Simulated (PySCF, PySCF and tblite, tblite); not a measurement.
# C₅H₁₀GeOSe: conformers and averaged spectra, part 4 of 4

PySCF and tblite. Atoms count from 0.

## 13. Shieldings, conformer 2: PBE0/6-31G*

The job: settings as JSON, then the geometry in Å.

```
{"job": {"xc": "PBE0", "basis": "6-31G*", "scf": {"guess": "random", "max_cycle": 96}, "kind": "nmr", "pop": false}, "charge": 0, "multiplicity": 1}
C     -2.981311     0.381712    -0.029396
Ge    -1.954979    -1.273999     0.273233
O     -0.265719    -1.025142    -0.226061
C      0.644035    -0.171228     0.276333
C      0.527242     0.557216     1.384149
Se     2.037797     1.633937     1.774635
C      2.981016     0.604037     0.371187
C      1.913684    -0.004541    -0.525256
H     -2.855358     0.708028    -1.059476
H     -2.631847     1.176741     0.625466
H     -4.039238     0.225203     0.155450
H     -2.256886    -2.408892    -0.657468
H     -1.953689    -1.744484     1.710397
H     -0.323665     0.566320     2.044701
H      3.560074    -0.165502     0.885281
H      3.659965     1.268114    -0.161499
H      2.234523    -0.969637    -0.921411
H      1.695596     0.648433    -1.376261
```

Standard output:

```text
start from random orthonormal orbitals
final grid: 147080 points
cycle   1  E = -4492.6668036750  dE = -2.185e+03  |g| = 1.116e+01  |ddm| = 3.250e+02
cycle   2  E = -3918.7264205647  dE =  5.739e+02  |g| = 2.712e+01  |ddm| = 1.109e+02
cycle   3  E = -4215.3442163851  dE = -2.966e+02  |g| = 2.806e+01  |ddm| = 7.766e+01
cycle   4  E = -4343.8015018126  dE = -1.285e+02  |g| = 2.143e+01  |ddm| = 4.227e+01
cycle   5  E = -4510.7606765850  dE = -1.670e+02  |g| = 1.889e+01  |ddm| = 2.750e+01
cycle   6  E = -4535.5796034361  dE = -2.482e+01  |g| = 1.698e+01  |ddm| = 2.098e+01
cycle   7  E = -4526.5066863490  dE =  9.073e+00  |g| = 1.669e+01  |ddm| = 2.121e+01
cycle   8  E = -4608.6742624338  dE = -8.217e+01  |g| = 1.358e+01  |ddm| = 2.368e+01
cycle   9  E = -4633.6874649508  dE = -2.501e+01  |g| = 1.319e+01  |ddm| = 2.694e+01
cycle  10  E = -4584.1335363439  dE =  4.955e+01  |g| = 2.082e+01  |ddm| = 4.657e+01
cycle  11  E = -4666.2519282872  dE = -8.212e+01  |g| = 1.545e+01  |ddm| = 1.631e+01
cycle  12  E = -4723.8690529175  dE = -5.762e+01  |g| = 9.761e+00  |ddm| = 9.522e+00
cycle  13  E = -4734.6458177821  dE = -1.078e+01  |g| = 6.933e+00  |ddm| = 1.433e+01
cycle  14  E = -4736.8343486635  dE = -2.189e+00  |g| = 5.361e+00  |ddm| = 1.361e+01
cycle  15  E = -4745.6595253910  dE = -8.825e+00  |g| = 3.020e+00  |ddm| = 1.285e+01
cycle  16  E = -4747.4141120510  dE = -1.755e+00  |g| = 2.547e+00  |ddm| = 1.015e+01
cycle  17  E = -4748.6637528791  dE = -1.250e+00  |g| = 1.052e+00  |ddm| = 3.280e+00
cycle  18  E = -4748.8140042674  dE = -1.503e-01  |g| = 6.422e-01  |ddm| = 1.344e+00
cycle  19  E = -4748.8625125621  dE = -4.851e-02  |g| = 1.522e-01  |ddm| = 5.608e-01
cycle  20  E = -4748.8680085030  dE = -5.496e-03  |g| = 6.842e-02  |ddm| = 2.311e-01
cycle  21  E = -4748.8690388095  dE = -1.030e-03  |g| = 1.926e-02  |ddm| = 6.551e-02
cycle  22  E = -4748.8691480150  dE = -1.092e-04  |g| = 7.179e-03  |ddm| = 3.076e-02
cycle  23  E = -4748.8691617363  dE = -1.372e-05  |g| = 2.411e-03  |ddm| = 1.042e-02
cycle  24  E = -4748.8691631450  dE = -1.409e-06  |g| = 1.180e-03  |ddm| = 4.068e-03
cycle  25  E = -4748.8691634381  dE = -2.931e-07  |g| = 1.727e-04  |ddm| = 1.165e-03
cycle  26  E = -4748.8691634446  dE = -6.452e-09  |g| = 8.149e-05  |ddm| = 2.661e-04
cycle  27  E = -4748.8691634461  dE = -1.532e-09  |g| = 1.174e-05  |ddm| = 8.633e-05
cycle  28  E = -4748.8691634461  dE = -3.274e-11  |g| = 4.803e-06  |ddm| = 1.558e-05
converged SCF energy = -4748.8691634461

GIAO shielding tensors (ppm)
atom      isotropic    diamagn.    paramagn.     s11        s22        s33       span
  0 C      196.515     248.653     -52.137    182.994    202.731    203.821     20.827
  1 Ge    1536.644    2759.271   -1222.628   1408.873   1530.710   1670.348    261.475
  2 O      234.770     392.365    -157.595    145.446    233.623    325.239    179.793
  3 C       52.070     245.943    -193.873    -27.441     85.661     97.991    125.432
  4 C      106.273     261.425    -155.152     38.372    134.035    146.411    108.039
  5 Se    1695.189    2997.002   -1301.812   1346.657   1383.593   2355.317   1008.660
  6 C      166.844     245.270     -78.425    133.764    180.274    186.495     52.731
  7 C      158.546     251.143     -92.597    128.790    168.138    178.712     49.922
  8 H       31.811      30.388       1.423     26.838     29.376     39.219     12.381
  9 H       31.331      30.926       0.405     25.312     31.022     37.660     12.348
 10 H       32.314      28.036       4.278     27.081     28.603     41.259     14.178
 11 H       27.071      29.773      -2.702     19.489     22.690     39.035     19.547
 12 H       26.547      29.653      -3.107     19.775     22.466     37.399     17.624
 13 H       28.109      33.549      -5.441     23.409     30.167     30.750      7.341
 14 H       29.043      28.372       0.672     22.300     27.895     36.935     14.634
 15 H       29.693      28.200       1.493     24.534     27.219     37.325     12.791
 16 H       30.004      31.051      -1.047     24.977     29.582     35.453     10.476
 17 H       29.500      31.727      -2.227     24.648     29.238     34.613      9.965
```

It took 76 s on 1 thread of Arm Neoverse V2, shared host; peak memory 0.78 GiB.

Key values: HOMO -4.97 eV, LUMO 0.38 eV; dipole 2.32 D.

This step starts from a poor guess on purpose; its energy shows whether it reached the usual solution.

## 14. Shieldings, conformer 3: PBE0/6-31G*

The job: settings as JSON, then the geometry in Å.

```
{"job": {"xc": "PBE0", "basis": "6-31G*", "scf": {"guess": "random", "max_cycle": 96}, "kind": "nmr", "pop": false}, "charge": 0, "multiplicity": 1}
C      2.871861    -0.682314     0.026962
Ge     2.040821     0.989435    -0.606895
O      0.411149     1.135748     0.090801
C     -0.659050     0.343048    -0.098694
C     -0.770693    -0.647742    -0.980342
Se    -2.446532    -1.532656    -0.956733
C     -2.806716    -0.547884     0.723680
C     -1.870255     0.650705     0.749576
H      2.835120    -0.718496     1.113628
H      3.909350    -0.745571    -0.285025
H      2.342108    -1.548959    -0.361835
H      1.919001     1.091069    -2.110373
H      2.604392     2.252129    -0.029985
H     -0.014965    -0.951192    -1.685471
H     -2.598060    -1.239365     1.542380
H     -3.858782    -0.268620     0.750863
H     -1.561141     0.887310     1.769421
H     -2.356366     1.539671     0.336384
```

Standard output:

```text
start from random orthonormal orbitals
final grid: 147080 points
cycle   1  E = -4476.5961865734  dE = -2.170e+03  |g| = 9.806e+00  |ddm| = 2.944e+02
cycle   2  E = -3914.7428361421  dE =  5.619e+02  |g| = 2.738e+01  |ddm| = 1.114e+02
cycle   3  E = -4093.9553154008  dE = -1.792e+02  |g| = 2.456e+01  |ddm| = 5.953e+01
cycle   4  E = -4106.0342641996  dE = -1.208e+01  |g| = 2.554e+01  |ddm| = 2.473e+01
cycle   5  E = -4114.0240528459  dE = -7.990e+00  |g| = 2.860e+01  |ddm| = 1.715e+01
cycle   6  E = -4114.1595821852  dE = -1.355e-01  |g| = 2.864e+01  |ddm| = 3.760e-01
cycle   7  E = -4114.7740345068  dE = -6.145e-01  |g| = 2.890e+01  |ddm| = 1.140e+00
cycle   8  E = -4121.4732910046  dE = -6.699e+00  |g| = 3.214e+01  |ddm| = 5.534e+00
cycle   9  E = -4146.3809743765  dE = -2.491e+01  |g| = 3.860e+01  |ddm| = 1.293e+01
cycle  10  E = -4392.3411026562  dE = -2.460e+02  |g| = 1.017e+01  |ddm| = 9.538e+01
[... 76 cycles left out ...]
cycle  87  E = -3936.3937305714  dE =  2.766e-01  |g| = 2.703e+01  |ddm| = 4.062e-01
cycle  88  E = -3936.3597022231  dE =  3.403e-02  |g| = 2.702e+01  |ddm| = 3.043e-01
cycle  89  E = -3937.5704730486  dE = -1.211e+00  |g| = 2.724e+01  |ddm| = 1.032e+00
cycle  90  E = -3936.0374534263  dE =  1.533e+00  |g| = 2.700e+01  |ddm| = 1.365e+00
cycle  91  E = -4392.7798204969  dE = -4.567e+02  |g| = 9.960e+00  |ddm| = 1.023e+02
cycle  92  E = -3922.7853801315  dE =  4.700e+02  |g| = 2.742e+01  |ddm| = 1.045e+02
cycle  93  E = -3936.7123552124  dE = -1.393e+01  |g| = 2.708e+01  |ddm| = 1.012e+01
cycle  94  E = -3937.0258570079  dE = -3.135e-01  |g| = 2.710e+01  |ddm| = 4.795e-01
cycle  95  E = -3937.1411331998  dE = -1.153e-01  |g| = 2.712e+01  |ddm| = 3.124e-01
cycle  96  E = -3936.3581951719  dE =  7.829e-01  |g| = 2.702e+01  |ddm| = 8.236e-01
SCF not converged, last energy = -3936.3581951719
```

Wall time 3 min (1 thread of Arm Neoverse V2, shared host); peak memory 0.73 GiB.

**What went wrong.** After 96 cycles the gradient is still 2.7e+01, from the random guess. Cure: go back to the standard guess, DIIS and geometry, then add damping if needed. Numbers from the part that failed are no properties of the molecule.

## 15. Averages: properties at PBE0/6-31G* (faulty)

The job: settings as JSON, then the geometry in Å.

```
{"job": {"study": "conf", "smiles": "[CH3][GeH2][O]C1=C[Se]CC1", "search": {"seed": 6043, "n_embed": 150, "ff_keep": 22, "window": 3.0, "nmax": 10, "temps": [200, 250, 298.15, 350, 400], "t_ref": 298.15, "order": 0.0005}, "level": {"nmr": {"xc": "PBE0", "basis": "6-31G*", "scf": {"guess": "random", "max_cycle": 96}}, "change": "random start", "top": 3}, "kind": "conf"}, "charge": 0, "multiplicity": 1}
C     -2.981311     0.381712    -0.029396
Ge    -1.954979    -1.273999     0.273233
O     -0.265719    -1.025142    -0.226061
C      0.644035    -0.171228     0.276333
C      0.527242     0.557216     1.384149
Se     2.037797     1.633937     1.774635
C      2.981016     0.604037     0.371187
C      1.913684    -0.004541    -0.525256
H     -2.855358     0.708028    -1.059476
H     -2.631847     1.176741     0.625466
H     -4.039238     0.225203     0.155450
H     -2.256886    -2.408892    -0.657468
H     -1.953689    -1.744484     1.710397
H     -0.323665     0.566320     2.044701
H      3.560074    -0.165502     0.885281
H      3.659965     1.268114    -0.161499
H      2.234523    -0.969637    -0.921411
H      1.695596     0.648433    -1.376261
```

Standard output:

```text
conformer  sym    E(xTB)   E(DFT)   G(298.15 K)  weight  dipole/D
    1     C1      0.127    0.000    0.000   1.0000    2.316

mean shielding (ppm) by class
class atoms           200 K      250 K   298.15 K      350 K      400 K
  0 C  0            196.515    196.515    196.515    196.515    196.515
  1 Ge 1           1536.644   1536.644   1536.644   1536.644   1536.644
  2 O  2             234.77     234.77     234.77     234.77     234.77
  3 C  3              52.07      52.07      52.07      52.07      52.07
  4 C  4            106.273    106.273    106.273    106.273    106.273
  5 Se 5           1695.189   1695.189   1695.189   1695.189   1695.189
  6 C  6            166.845    166.845    166.845    166.845    166.845
  7 C  7            158.547    158.547    158.547    158.547    158.547
  8 H  8,9,10        31.819     31.819     31.819     31.819     31.819
  9 H  11,12         26.809     26.809     26.809     26.809     26.809
 10 H  13            28.108     28.108     28.108     28.108     28.108
 11 H  14,15         29.368     29.368     29.368     29.368     29.368
 12 H  16,17         29.752     29.752     29.752     29.752     29.752
```

Run time: 7.2 min. Hardware: 1 thread of Arm Neoverse V2, shared host. This counts the runs that the step sums up.

Not every conformer has a result (time ran out or a run failed), so these weights and averages are incomplete.

## 16. Outcome

The summary covers parts 1 to 4.

```
                               quantity                                                value
                             conformers  6; the first in weight is no. 1 (C1), 56 % at 298 K
                root-mean-square dipole                                               2.85 D
      averaged 13C shifts (PBE0/6-31G*)                     144.2, 90.2, 37.8, 29.4, 0.0 ppm
       averaged 1H shifts (PBE0/6-31G*)                     5.67, 4.36, 3.04, 2.66, 0.59 ppm
stages that failed or stayed incomplete                                                    3
```

What this shows: Conformer 1 leads with 56 % at 298 K, and its share goes from 69 % at 200 K to 47 % at 400 K. Among conformers over 5 %, H11, H12 differ by 0.12 ppm, while the average moves by 0.02 ppm from 200 to 400 K. Spin-orbit coupling is left out, which matters at and beside the heavy atoms. An ensemble stayed incomplete, so its averages are not given as results.
